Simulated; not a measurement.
# Be3P2: the cost of one run

Computed with an electronic-structure code (DFT PBE, scalar-relativistic, plane waves, PAW, unless a step's input says otherwise).

**1. The system as given**

It takes space group R-3c (No. 167, trigonal). Conventional cell: a = 5.516 Å, b = 5.516 Å, c = 15.060 Å, α = 90.00°, β = 90.00°, γ = 120.00°. Be (site symmetry 2) is surrounded by 4 P at 2.15 to 2.29 Å. Around P (site symmetry 3) lie 6 Be at 2.15 to 2.29 Å.

Coordinates:

```
Be P
1.0
     2.75805    1.59236    5.02007
    -2.75805    1.59236    5.02007
     0.00000   -3.18472    5.02007
Be P
6 4
Cartesian
  -1.0687 -1.5924 6.2751
  1.9134 -0.1294 6.2751
  -0.8447 1.7217 6.2751
  1.0687 1.5924 8.7851
  -1.9134 0.1294 8.7851
  0.8447 -1.7217 8.7851
  0.0000 0.0000 12.8340
  0.0000 0.0000 9.7563
  0.0000 0.0000 2.2262
  0.0000 0.0000 5.3039
```

This is candidate A: corundum type (R-3c, No. 167).

(A quick probe on a coarse mesh, which set the mesh and smearing, is not shown.)

**3. Coarse relaxation (candidate A)**

File input.yaml:

```yaml
crystal:
  lattice:
    - [2.7580518019, 1.5923619503, 5.0200684578]
    - [-2.7580518019, 1.5923619503, 5.0200684578]
    - [0.0, -3.1847239006, 5.0200684578]
  atoms:
    - { symbol: Be, position: [0.05625, 0.44375, 0.75] }
    - { symbol: Be, position: [0.75, 0.05625, 0.44375] }
    - { symbol: Be, position: [0.44375, 0.75, 0.05625] }
    - { symbol: Be, position: [0.94375, 0.55625, 0.25] }
    - { symbol: Be, position: [0.25, 0.94375, 0.55625] }
    - { symbol: Be, position: [0.55625, 0.25, 0.94375] }
    - { symbol: P, position: [0.85218, 0.85218, 0.85218] }
    - { symbol: P, position: [0.64782, 0.64782, 0.64782] }
    - { symbol: P, position: [0.14782, 0.14782, 0.14782] }
    - { symbol: P, position: [0.35218, 0.35218, 0.35218] }
basis:
  ecutwfc: 420
kpoints:
  mp_grid: { grid: [6, 6, 6] }
hamiltonian:
  xc: pbe
scf:
  occupations: { method: gaussian, width: 0.1 }
  lower_state_search: "off"
output:
  forces: true
  stress: true
  eigenvalues: true
relax:
  adjacent_minimum: "off"
  f_tol: 0.04
  max_steps: 70
  cell: { stress_tol: 0.4 }
```

The run is started by

```sh
dft run input.yaml --threads 1 --pin off --max-ram 2560MiB --backend cpu --events-out ev --progress --plain --runs-dir out
```

Q: Estimate wall time and peak memory on 1 thread of Arm Neoverse V2, shared host.

About 46 s, with a peak of 0.41 GiB.
